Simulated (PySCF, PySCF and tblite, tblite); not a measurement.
# C₉H₁₀O: conformers and averaged spectra

Aim: find the conformers of C₉H₁₀O (`C=CCOc1ccccc1`), weigh them, and average their properties.

Programs: PySCF 2.14.0 with density-fitted response routines of our own, and tblite 0.8.0. All values are computed, except where a source is named. Atoms count from 0 throughout.

### 1 The molecule as given

20 atoms, charge 0, multiplicity 1; geometry from: MMFF94s geometry.

Bonds of the start (Å): C0–C1 1.34, C0–H10 1.08, C0–H11 1.09, C1–C2 1.51, C1–H12 1.08, C2–H13 1.10, C2–H14 1.08, C2–O3 1.43, C4–C5 1.40, C4–C9 1.40, C5–C6 1.39, C5–H15 1.09, C6–C7 1.39, C6–H16 1.08, C7–C8 1.39, C7–H17 1.09, C8–C9 1.39, C8–H18 1.09, C9–H19 1.09, O3–C4 1.36.

### 2 GFN2-xTB relaxation, conformer 1

Job settings and geometry (Å):

```
{"job": {"xc": "GFN2-xTB", "basis": "xTB", "kind": "relax"}, "charge": 0, "multiplicity": 1}
C      3.044000     1.379600    -0.058900
C      2.651200     0.102200    -0.052300
C      1.815700    -0.536500     1.024500
O      0.766700    -1.300500     0.414300
C     -0.448000    -0.720800     0.213900
C     -1.484300    -1.610800    -0.103600
C     -2.770800    -1.142500    -0.355800
C     -3.032200     0.224700    -0.299800
C     -2.007100     1.112700    -0.009300
C     -0.722100     0.647400     0.245800
H      3.648600     1.765300    -0.867100
H      2.740500     2.072500     0.726400
H      2.971300    -0.557800    -0.838200
H      1.429700     0.179100     1.759200
H      2.432000    -1.230500     1.577700
H     -1.276700    -2.675800    -0.130100
H     -3.564100    -1.846500    -0.583000
H     -4.043700     0.580800    -0.501100
H     -2.216700     2.186400     0.022700
H      0.060800     1.381600     0.451300
```

Launch:

```sh
$ OMP_NUM_THREADS=1 python ens_run.py task.json out
```

The driver reads the study from task.json and runs its stages one after another.

What it wrote:

```text
step      E/eV     max force
  0    -772.27992    1.371
  1    -772.31455    1.055
  2    -772.33286    0.370
  3    -772.34290    0.233
  4    -772.34881    0.170
  5    -772.35129    0.113
  6    -772.35358    0.102
  7    -772.35505    0.095
  8    -772.35601    0.073
  9    -772.35664    0.061
 10    -772.35721    0.068
 11    -772.35782    0.065
 12    -772.35846    0.070
 13    -772.35907    0.063
 14    -772.35965    0.067
 15    -772.36025    0.064
 16    -772.36093    0.073
 17    -772.36167    0.070
 18    -772.36237    0.065
 19    -772.36294    0.067
 20    -772.36342    0.069
 21    -772.36393    0.065
 22    -772.36459    0.060
 23    -772.36546    0.086
 24    -772.36649    0.093
 25    -772.36761    0.082
 26    -772.36892    0.090
 27    -772.37052    0.127
 28    -772.37250    0.125
 29    -772.37460    0.106
 30    -772.37645    0.097
 31    -772.37811    0.104
 32    -772.37966    0.122
 33    -772.38087    0.084
 34    -772.38168    0.087
 35    -772.38248    0.088
 36    -772.38331    0.079
 37    -772.38485    0.078
 38    -772.38548    0.062
 39    -772.38616    0.057
 40    -772.38658    0.050
 41    -772.38706    0.045
 42    -772.38745    0.042
 43    -772.38780    0.039
 44    -772.38780    0.039
 45    -772.38797    0.030
 46    -772.38829    0.060
 47    -772.38837    0.036
 48    -772.38848    0.041
 49    -772.38876    0.045
 50    -772.38888    0.050
 51    -772.38911    0.041
 52    -772.38926    0.035
 53    -772.38941    0.027
 54    -772.38953    0.034
 55    -772.38967    0.029
 56    -772.38980    0.033
 57    -772.38990    0.025
 58    -772.38997    0.021
 59    -772.39003    0.019
 60    -772.39009    0.024
 61    -772.39015    0.021
 62    -772.39020    0.015
 63    -772.39023    0.016
 64    -772.39026    0.016
 65    -772.39029    0.017
 66    -772.39032    0.011
 67    -772.39033    0.011
 68    -772.39035    0.013
 69    -772.39037    0.013
 70    -772.39039    0.009
 71    -772.39040    0.011
 72    -772.39042    0.013
 73    -772.39044    0.017
 74    -772.39047    0.016
 75    -772.39050    0.014
 76    -772.39053    0.013
 77    -772.39057    0.020
 78    -772.39061    0.022
 79    -772.39067    0.020
 80    -772.39072    0.017
 81    -772.39077    0.019
 82    -772.39082    0.022
 83    -772.39087    0.020
 84    -772.39093    0.022
 85    -772.39099    0.029
 86    -772.39107    0.033
 87    -772.39115    0.026
 88    -772.39120    0.016
 89    -772.39125    0.013
 90    -772.39129    0.017
 91    -772.39133    0.021
 92    -772.39138    0.019
 93    -772.39142    0.013
 94    -772.39144    0.012
 95    -772.39146    0.013
 96    -772.39148    0.013
 97    -772.39150    0.009
 98    -772.39151    0.007
 99    -772.39152    0.012
100    -772.39153    0.009
101    -772.39154    0.008
102    -772.39155    0.005
103    -772.39156    0.006
104    -772.39157    0.007
105    -772.39157    0.005
106    -772.39158    0.004
107    -772.39158    0.004
108    -772.39158    0.005
109    -772.39158    0.003
```

It took 0.74 s on 1 thread of Intel Xeon Platinum 8488C, shared host.

Gain 0.112 eV; displacement 0.25 Å root mean square.

**GFN2-xTB relaxation, conformer 2**

Job settings and geometry (Å):

```
{"job": {"xc": "GFN2-xTB", "basis": "xTB", "kind": "relax"}, "charge": 0, "multiplicity": 1}
C      2.389700    -1.892400     0.149300
C      2.705900    -0.654400    -0.276100
C      2.043300     0.629400     0.113100
O      0.931800     0.458000     0.991300
C     -0.324400     0.423600     0.465100
C     -0.637900     0.089900    -0.863700
C     -1.963200     0.086000    -1.292800
C     -2.983000     0.404000    -0.395000
C     -2.681200     0.713000     0.924000
C     -1.361200     0.721600     1.353500
H      2.937600    -2.760900    -0.181100
H      1.547500    -2.061500     0.832400
H      3.552100    -0.553300    -0.931700
H      1.764000     1.208100    -0.785000
H      2.763600     1.254800     0.649500
H      0.134300    -0.189000    -1.559900
H     -2.199000    -0.176200    -2.313900
H     -4.024500     0.384800    -0.733800
H     -3.482300     0.958100     1.629300
H     -1.118400     0.967100     2.388800
```

What it wrote:

```text
step      E/eV     max force
  0    -772.27209    1.766
  1    -772.31141    1.332
  2    -772.33313    0.293
  3    -772.34121    0.258
  4    -772.34671    0.214
  5    -772.34914    0.100
  6    -772.35107    0.093
  7    -772.35239    0.108
  8    -772.35332    0.064
  9    -772.35388    0.050
 10    -772.35428    0.052
 11    -772.35465    0.052
 12    -772.35506    0.047
 13    -772.35552    0.058
 14    -772.35602    0.057
 15    -772.35661    0.072
 16    -772.35740    0.089
 17    -772.35852    0.102
 18    -772.36009    0.112
 19    -772.36204    0.117
 20    -772.36399    0.107
 21    -772.36561    0.105
 22    -772.36703    0.098
 23    -772.36862    0.106
 24    -772.37041    0.108
 25    -772.37200    0.082
 26    -772.37323    0.092
 27    -772.37430    0.086
 28    -772.37550    0.085
 29    -772.37695    0.092
 30    -772.37846    0.092
 31    -772.37982    0.085
 32    -772.38093    0.076
 33    -772.38176    0.073
 34    -772.38230    0.062
 35    -772.38278    0.056
 36    -772.38345    0.060
 37    -772.38439    0.076
 38    -772.38547    0.077
 39    -772.38642    0.061
 40    -772.38718    0.060
 41    -772.38792    0.072
 42    -772.38874    0.075
 43    -772.38952    0.069
 44    -772.39015    0.062
 45    -772.39071    0.056
 46    -772.39127    0.060
 47    -772.39185    0.051
 48    -772.39230    0.045
 49    -772.39265    0.044
 50    -772.39297    0.041
 51    -772.39328    0.034
 52    -772.39328    0.034
 53    -772.39339    0.027
 54    -772.39354    0.030
 55    -772.39359    0.028
 56    -772.39367    0.030
 57    -772.39376    0.023
 58    -772.39380    0.023
 59    -772.39389    0.022
 60    -772.39396    0.021
 61    -772.39404    0.017
 62    -772.39412    0.020
 63    -772.39420    0.022
 64    -772.39427    0.022
 65    -772.39434    0.021
 66    -772.39441    0.023
 67    -772.39447    0.020
 68    -772.39452    0.018
 69    -772.39457    0.016
 70    -772.39463    0.023
 71    -772.39469    0.027
 72    -772.39477    0.024
 73    -772.39484    0.023
 74    -772.39490    0.019
 75    -772.39495    0.018
 76    -772.39500    0.022
 77    -772.39506    0.022
 78    -772.39512    0.026
 79    -772.39521    0.031
 80    -772.39531    0.028
 81    -772.39540    0.021
 82    -772.39546    0.022
 83    -772.39553    0.023
 84    -772.39560    0.025
 85    -772.39570    0.026
 86    -772.39579    0.023
 87    -772.39585    0.015
 88    -772.39589    0.014
 89    -772.39592    0.014
 90    -772.39595    0.015
 91    -772.39599    0.017
 92    -772.39602    0.015
 93    -772.39605    0.011
 94    -772.39607    0.013
 95    -772.39609    0.014
 96    -772.39611    0.013
 97    -772.39613    0.010
 98    -772.39615    0.008
 99    -772.39615    0.008
100    -772.39616    0.007
101    -772.39617    0.007
102    -772.39617    0.005
103    -772.39618    0.006
104    -772.39618    0.007
105    -772.39619    0.007
106    -772.39620    0.007
107    -772.39621    0.006
108    -772.39622    0.009
109    -772.39623    0.010
110    -772.39624    0.009
111    -772.39626    0.008
112    -772.39627    0.006
113    -772.39628    0.006
114    -772.39629    0.007
115    -772.39630    0.007
116    -772.39630    0.007
117    -772.39631    0.006
118    -772.39632    0.005
119    -772.39632    0.007
120    -772.39633    0.007
121    -772.39634    0.008
122    -772.39635    0.008
123    -772.39636    0.008
124    -772.39637    0.008
125    -772.39637    0.004
126    -772.39637    0.005
127    -772.39638    0.006
128    -772.39639    0.008
129    -772.39641    0.009
130    -772.39642    0.006
131    -772.39643    0.006
132    -772.39643    0.005
133    -772.39644    0.006
134    -772.39645    0.005
135    -772.39645    0.004
```

It took 0.9 s on 1 thread of Intel Xeon Platinum 8488C, shared host.

Relaxing gained 0.124 eV and moved the atoms by 0.30 Å on average (rms).

### 3 GFN2-xTB relaxation, conformer 3

Job settings and geometry (Å):

```
{"job": {"xc": "GFN2-xTB", "basis": "xTB", "kind": "relax"}, "charge": 0, "multiplicity": 1}
C      4.032800     0.493900     0.407700
C      2.992300    -0.315800     0.129700
C      1.593700    -0.102100     0.594200
O      0.759400    -0.095400    -0.580700
C     -0.585300     0.063000    -0.375200
C     -1.234000     0.226600     0.842000
C     -2.617000     0.391500     0.888300
C     -3.359900     0.392500    -0.279600
C     -2.722800     0.222600    -1.509500
C     -1.346200     0.063800    -1.552600
H      5.018300     0.270200     0.040300
H      3.892100     1.403000     0.988900
H      3.169100    -1.215000    -0.441000
H      1.497800     0.858300     1.114900
H      1.299600    -0.912700     1.260400
H     -0.687800     0.234600     1.795200
H     -3.114500     0.518100     1.853400
H     -4.446200     0.507900    -0.243600
H     -3.305500     0.227700    -2.425300
H     -0.841200    -0.059100    -2.510400
```

What it wrote:

```text
step      E/eV     max force
  0    -772.26227    1.824
  1    -772.30369    1.529
  2    -772.32737    0.287
  3    -772.33260    0.183
  4    -772.33612    0.140
  5    -772.33695    0.071
  6    -772.33781    0.067
  7    -772.33845    0.065
  8    -772.33909    0.059
  9    -772.33962    0.050
 10    -772.34004    0.045
 11    -772.34031    0.040
 12    -772.34052    0.034
 13    -772.34052    0.034
 14    -772.34061    0.027
 15    -772.34078    0.028
 16    -772.34083    0.027
 17    -772.34097    0.018
 18    -772.34104    0.017
 19    -772.34110    0.021
 20    -772.34116    0.020
 21    -772.34123    0.023
 22    -772.34130    0.025
 23    -772.34138    0.022
 24    -772.34145    0.018
 25    -772.34150    0.016
 26    -772.34153    0.012
 27    -772.34155    0.010
 28    -772.34157    0.012
 29    -772.34160    0.016
 30    -772.34165    0.019
 31    -772.34170    0.016
 32    -772.34175    0.017
 33    -772.34183    0.026
 34    -772.34193    0.030
 35    -772.34204    0.031
 36    -772.34216    0.028
 37    -772.34225    0.025
 38    -772.34234    0.025
 39    -772.34244    0.033
 40    -772.34256    0.031
 41    -772.34267    0.024
 42    -772.34277    0.023
 43    -772.34285    0.025
 44    -772.34291    0.018
 45    -772.34296    0.014
 46    -772.34299    0.016
 47    -772.34303    0.021
 48    -772.34308    0.021
 49    -772.34312    0.015
 50    -772.34316    0.013
 51    -772.34319    0.017
 52    -772.34323    0.021
 53    -772.34327    0.015
 54    -772.34331    0.016
 55    -772.34334    0.017
 56    -772.34338    0.023
 57    -772.34342    0.023
 58    -772.34346    0.013
 59    -772.34349    0.011
 60    -772.34351    0.013
 61    -772.34354    0.016
 62    -772.34357    0.013
 63    -772.34360    0.013
 64    -772.34364    0.014
 65    -772.34370    0.025
 66    -772.34378    0.034
 67    -772.34389    0.032
 68    -772.34399    0.020
 69    -772.34408    0.020
 70    -772.34414    0.016
 71    -772.34418    0.014
 72    -772.34420    0.010
 73    -772.34422    0.011
 74    -772.34424    0.014
 75    -772.34427    0.012
 76    -772.34429    0.009
 77    -772.34431    0.009
 78    -772.34432    0.008
 79    -772.34434    0.013
 80    -772.34436    0.013
 81    -772.34437    0.009
 82    -772.34438    0.007
 83    -772.34439    0.007
 84    -772.34440    0.007
 85    -772.34441    0.006
 86    -772.34441    0.005
 87    -772.34441    0.005
 88    -772.34442    0.005
 89    -772.34442    0.004
 90    -772.34442    0.005
 91    -772.34443    0.005
 92    -772.34443    0.004
 93    -772.34443    0.006
 94    -772.34444    0.008
 95    -772.34444    0.006
 96    -772.34445    0.005
 97    -772.34445    0.005
 98    -772.34446    0.006
 99    -772.34447    0.008
100    -772.34447    0.008
101    -772.34448    0.007
102    -772.34449    0.007
103    -772.34450    0.009
104    -772.34451    0.009
105    -772.34452    0.005
106    -772.34452    0.005
107    -772.34452    0.004
108    -772.34453    0.004
109    -772.34453    0.003
```

It took 0.74 s on 1 thread of Intel Xeon Platinum 8488C, shared host.

The energy fell by 0.082 eV, and the atoms moved 0.11 Å (root mean square).

**GFN2-xTB relaxation, conformer 4**

Job settings and geometry (Å):

```
{"job": {"xc": "GFN2-xTB", "basis": "xTB", "kind": "relax"}, "charge": 0, "multiplicity": 1}
C      3.833700    -0.110300     0.551300
C      2.507800    -0.281700     0.340000
C      1.745000     0.306500    -0.784700
O      0.646400     1.088600    -0.289000
C     -0.582500     0.491000    -0.157200
C     -1.634100     1.382600     0.085100
C     -2.937400     0.924800     0.233000
C     -3.201300    -0.436100     0.144800
C     -2.162400    -1.340000    -0.098400
C     -0.860300    -0.873800    -0.244500
H      4.318500    -0.564700     1.402100
H      4.426000     0.496600    -0.112700
H      1.948000    -0.894500     1.064800
H      1.420700    -0.455300    -1.507300
H      2.365900     1.012900    -1.350900
H     -1.424900     2.448900     0.179000
H     -3.741800     1.629200     0.432500
H     -4.226200    -0.810100     0.257500
H     -2.375800    -2.398700    -0.160100
H     -0.070500    -1.605100    -0.409800
```

What it wrote:

```text
step      E/eV     max force
  0    -772.23233    2.218
  1    -772.28435    1.693
  2    -772.31414    0.274
  3    -772.32223    0.197
  4    -772.32824    0.136
  5    -772.32965    0.107
  6    -772.33144    0.112
  7    -772.33257    0.086
  8    -772.33331    0.064
  9    -772.33387    0.062
 10    -772.33439    0.080
 11    -772.33488    0.066
 12    -772.33535    0.045
 13    -772.33580    0.039
 14    -772.33580    0.039
 15    -772.33600    0.033
 16    -772.33631    0.047
 17    -772.33642    0.033
 18    -772.33665    0.072
 19    -772.33688    0.068
 20    -772.33703    0.037
 21    -772.33720    0.035
 22    -772.33741    0.072
 23    -772.33769    0.082
 24    -772.33801    0.056
 25    -772.33840    0.047
 26    -772.33889    0.067
 27    -772.33949    0.104
 28    -772.34009    0.090
 29    -772.34062    0.065
 30    -772.34110    0.059
 31    -772.34164    0.088
 32    -772.34220    0.082
 33    -772.34272    0.066
 34    -772.34331    0.072
 35    -772.34416    0.111
 36    -772.34542    0.173
 37    -772.34709    0.182
 38    -772.34882    0.118
 39    -772.35002    0.080
 40    -772.35074    0.080
 41    -772.35149    0.100
 42    -772.35222    0.070
 43    -772.35266    0.043
 44    -772.35284    0.038
 45    -772.35294    0.027
 46    -772.35306    0.021
 47    -772.35317    0.019
 48    -772.35327    0.028
 49    -772.35335    0.028
 50    -772.35343    0.024
 51    -772.35349    0.021
 52    -772.35356    0.020
 53    -772.35363    0.024
 54    -772.35371    0.022
 55    -772.35380    0.022
 56    -772.35389    0.021
 57    -772.35395    0.023
 58    -772.35400    0.018
 59    -772.35404    0.014
 60    -772.35408    0.015
 61    -772.35411    0.014
 62    -772.35414    0.013
 63    -772.35417    0.014
 64    -772.35420    0.017
 65    -772.35423    0.017
 66    -772.35426    0.015
 67    -772.35430    0.017
 68    -772.35433    0.018
 69    -772.35438    0.021
 70    -772.35444    0.025
 71    -772.35452    0.024
 72    -772.35462    0.024
 73    -772.35473    0.025
 74    -772.35482    0.024
 75    -772.35488    0.018
 76    -772.35493    0.015
 77    -772.35497    0.014
 78    -772.35500    0.013
 79    -772.35503    0.009
 80    -772.35504    0.006
 81    -772.35505    0.007
 82    -772.35505    0.008
 83    -772.35506    0.006
 84    -772.35507    0.006
 85    -772.35508    0.006
 86    -772.35508    0.010
 87    -772.35509    0.007
 88    -772.35510    0.008
 89    -772.35511    0.004
 90    -772.35511    0.004
 91    -772.35511    0.005
 92    -772.35511    0.003
```

Wall time 0.62 s (1 thread of Intel Xeon Platinum 8488C, shared host).

The energy fell by 0.123 eV, and the atoms moved 0.23 Å (root mean square).

### 4 GFN2-xTB relaxation, conformer 5

Job settings and geometry (Å):

```
{"job": {"xc": "GFN2-xTB", "basis": "xTB", "kind": "relax"}, "charge": 0, "multiplicity": 1}
C      3.711200     0.355100     0.027400
C      3.023200    -0.638700     0.601200
C      1.542500    -0.826700     0.650100
O      0.877000     0.247200    -0.049000
C     -0.489800     0.202100    -0.079500
C     -1.311900    -0.777600     0.473300
C     -2.696600    -0.684700     0.347600
C     -3.268500     0.384100    -0.330400
C     -2.458100     1.357300    -0.896900
C     -1.079900     1.269500    -0.768700
H      4.783800     0.391600     0.059200
H      3.187900     1.159200    -0.490900
H      3.592400    -1.418100     1.127500
H      1.223500    -0.842000     1.694600
H      1.292700    -1.773000     0.172000
H     -0.902000    -1.622300     1.029900
H     -3.329500    -1.450800     0.794700
H     -4.356600     0.440300    -0.429700
H     -2.907000     2.198300    -1.428200
H     -0.439500     2.039900    -1.208000
```

What it wrote:

```text
step      E/eV     max force
  0    -772.25416    1.345
  1    -772.30679    0.888
  2    -772.31887    0.445
  3    -772.32440    0.150
  4    -772.32746    0.110
  5    -772.32855    0.091
  6    -772.32963    0.069
  7    -772.33051    0.083
  8    -772.33135    0.086
  9    -772.33206    0.066
 10    -772.33263    0.052
 11    -772.33309    0.063
 12    -772.33361    0.071
 13    -772.33425    0.073
 14    -772.33493    0.072
 15    -772.33550    0.070
 16    -772.33594    0.049
 17    -772.33630    0.060
 18    -772.33660    0.049
 19    -772.33680    0.028
 20    -772.33680    0.028
 21    -772.33686    0.020
 22    -772.33695    0.018
 23    -772.33697    0.017
 24    -772.33706    0.024
 25    -772.33713    0.035
 26    -772.33721    0.029
 27    -772.33728    0.025
 28    -772.33733    0.019
 29    -772.33737    0.013
 30    -772.33743    0.018
 31    -772.33750    0.025
 32    -772.33760    0.029
 33    -772.33772    0.029
 34    -772.33784    0.021
 35    -772.33794    0.020
 36    -772.33803    0.022
 37    -772.33812    0.020
 38    -772.33819    0.019
 39    -772.33824    0.018
 40    -772.33828    0.013
 41    -772.33831    0.011
 42    -772.33832    0.008
 43    -772.33833    0.008
 44    -772.33834    0.007
 45    -772.33835    0.006
 46    -772.33835    0.004
 47    -772.33835    0.004
```

Run time: 0.34 s. Hardware: 1 thread of Intel Xeon Platinum 8488C, shared host.

Gain 0.084 eV; displacement 0.05 Å root mean square.

(Part 1 of 4 ends here.)
